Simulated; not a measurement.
# GeH4O2Si: rigid scan of one bond length in Python

How does the energy of GeH4O2Si change as one bond is stretched? A script is to give a rigid scan of one bond length; the system is GeH4O2Si.

All numbers are computed with the Python package of the program. Level of theory: B3LYP/def2-SVP.

## (1) The system

Bond lengths: O1–Si2 1.659 Å, Si2–O3 1.683 Å, Si2–Ge4 2.322 Å, O3–Ge4 1.804 Å, O1–H5 1.019 Å, Si2–H6 1.483 Å, Ge4–H7 1.506 Å, Ge4–H8 1.569 Å. Angles: O1–Si2–O3 108.5°, O1–Si2–Ge4 114.9°, O1–Si2–H6 120.8°, O3–Si2–Ge4 50.5°, O3–Si2–H6 110.3°, Ge4–Si2–H6 124.2°, Si2–O1–H5 107.0°, Si2–O3–Ge4 83.4°, Si2–Ge4–O3 46.0°, Si2–Ge4–H7 120.3°, Si2–Ge4–H8 114.7°, O3–Ge4–H7 113.8°, O3–Ge4–H8 106.7°, H7–Ge4–H8 124.8°.

The script holds or builds the structure itself.

## (2) The script

Input file scan.py:

```python
import dft
from ase import Atoms
import matplotlib.pyplot as plt
import numpy as np

atoms = Atoms(["O", "Si", "O", "Ge", "H", "H", "H", "H"], positions=[
    (-1.7231, 0.8422, -0.52),
    (-0.0734, 0.6713, -0.5738),
    (0.5183, 0.7011, 1.001),
    (0.7738, -1.0622, 0.7178),
    (-2.0842, 0.5252, -1.4187),
    (0.7515, 1.5375, -1.4512),
    (2.2232, -1.4554, 0.6038),
    (-0.294, -1.8169, 1.5852),
])
geometry = dft.Crystal.molecule_from_ase(atoms)

symbols = [site.symbol for site in geometry.cartesian_sites]
start = np.array([site.position_ang for site in geometry.cartesian_sites])
axis = (start[7] - start[3]) / np.linalg.norm(start[7] - start[3])
moving = [7]
lengths, energies = [1.381, 1.444, 1.506, 1.569, 1.632, 1.695, 1.757, 1.852], []
for length in lengths:
    xyz = start.copy()
    xyz[moving] += (length - np.linalg.norm(start[7] - start[3])) * axis
    point = dft.Crystal.molecule()
    for symbol, place in zip(symbols, xyz):
        point = point.atom(symbol, place.tolist())
    calc = (
        point.calculation()
        .basis(gaussian="def2-SVP")
        .functional("B3LYP")
    )
    rep = calc.run(threads=1).report
    energies.append(rep["free_energy_ev"])
    print(f"r = {length:6.3f} A  E = {energies[-1]:.5f} eV  <S^2> = {abs(rep['mean_field']['state']['spin_squared']):.3f}")

fit = np.polynomial.Polynomial.fit(lengths, np.array(energies) - min(energies), 4).convert()
roots = [r.real for r in fit.deriv().roots() if abs(r.imag) < 1e-9 and fit.deriv(2)(r.real) > 0]
r_e = min(roots, key=lambda r: abs(r - lengths[int(np.argmin(energies))]))
print(f"minimum of the fit at {r_e:.4f} A, force constant {fit.deriv(2)(r_e):.2f} eV/A^2")
plt.figure(figsize=(4.5, 3))
plt.plot(lengths, np.array(energies) - min(energies), "o-")
plt.xlabel("bond length (A)")
plt.ylabel("E - E(min) (eV)")
plt.tight_layout()
plt.savefig("scan.png", dpi=100)
```

## (3) The input behind the calls

The package turns the script's settings into the engine's input (first run):

```yaml
crystal:
  periodic: [false, false, false]
  atoms:
    - { symbol: O, position_ang: [-1.7231, 0.8422, -0.52] }
    - { symbol: Si, position_ang: [-0.0734, 0.6713, -0.5738] }
    - { symbol: O, position_ang: [0.5183, 0.7011, 1.001] }
    - { symbol: Ge, position_ang: [0.7738, -1.0622, 0.7178] }
    - { symbol: H, position_ang: [-2.0842, 0.5252, -1.4187] }
    - { symbol: H, position_ang: [0.7515, 1.5375, -1.4512] }
    - { symbol: H, position_ang: [2.2232, -1.4554, 0.6038] }
    - { symbol: H, position_ang: [-0.16597998683123283, -1.7264179772069033, 1.481206218933706] }
basis:
  gaussian:
    orbitals: def2-SVP
hamiltonian:
  xc: b3lyp
```

## (4) The run

Run with:

```bash
$ python scan.py
```

Output:

```text
r =  1.381 A  E = -68544.33390 eV  <S^2> = 0.000
r =  1.444 A  E = -68544.50760 eV  <S^2> = 0.000
r =  1.506 A  E = -68544.58118 eV  <S^2> = 0.000
r =  1.569 A  E = -68544.58042 eV  <S^2> = 0.000
r =  1.632 A  E = -68544.52206 eV  <S^2> = 0.000
r =  1.695 A  E = -68544.42078 eV  <S^2> = 0.000
r =  1.757 A  E = -68544.29037 eV  <S^2> = 0.000
r =  1.852 A  E = -68544.05063 eV  <S^2> = 0.000
minimum of the fit at 1.5360 A, force constant 16.89 eV/A^2
```

It took 24 s on 1 thread of AMD EPYC 7B13 (Zen 3), shared host; peak memory 0.31 GiB.

## (5) Inputs of later runs

The engine's inputs for some of the other runs:

Run 3, against run 1:

```diff
@@ -11 +11 @@
-    - { symbol: H, position_ang: [-0.16597998683123283, -1.7264179772069033, 1.481206218933706] }
+    - { symbol: H, position_ang: [-0.2510433455234154, -1.7865390830366374, 1.5503052611977997] }
```

Run 4, against run 1:

```diff
@@ -11 +11 @@
-    - { symbol: H, position_ang: [-0.16597998683123283, -1.7264179772069033, 1.481206218933706] }
+    - { symbol: H, position_ang: [-0.29391527830427533, -1.8168401203748235, 1.5851311784989028] }
```

Run 8, against run 1:

```diff
@@ -11 +11 @@
-    - { symbol: H, position_ang: [-0.16597998683123283, -1.7264179772069033, 1.481206218933706] }
+    - { symbol: H, position_ang: [-0.48649872238337677, -1.9529543039733417, 1.7415714101848108] }
```

## (6) The engine's runs

The 8 runs, in the order started:

| run | distance (Å) | energy from run 3 (eV) | SCF cycles | CPU time (s) |
| --- | --- | --- | --- | --- |
| 1 | 1.38 | 0.2473 | 18 | 2.9 |
| 2 | 1.44 | 0.0736 | 18 | 3 |
| 3 | 1.51 | 0.0000 | 18 | 3 |
| 4 | 1.57 | 0.0008 | 18 | 2.8 |
| 5 | 1.63 | 0.0591 | 18 | 2.8 |
| 6 | 1.70 | 0.1604 | 18 | 2.7 |
| 7 | 1.76 | 0.2908 | 18 | 2.7 |
| 8 | 1.85 | 0.5306 | 18 | 2.7 |

## (7) Results

```
                        quantity     value
bond length at the fit's minimum  1.5360 Å
                   runs compared         8
                 range of energy  0.531 eV
      lowest point, distance (Å)      1.51
```

The curve has its lowest point inside the range, at 1.51. The ends stand 0.247 and 0.531 eV above it. The distance scanned is the script's pair 3, 7. Reading the output:
- The rest of the molecule is held rigid at a force-field or estimated start geometry, and the basis set is modest; single-reference methods fail as a bond breaks.
- b3lyp holds the VWN-RPA fit, as in Gaussian; the form of ORCA and Turbomole is b3lyp5.
- The orbitals are restricted, so S² is zero by construction.
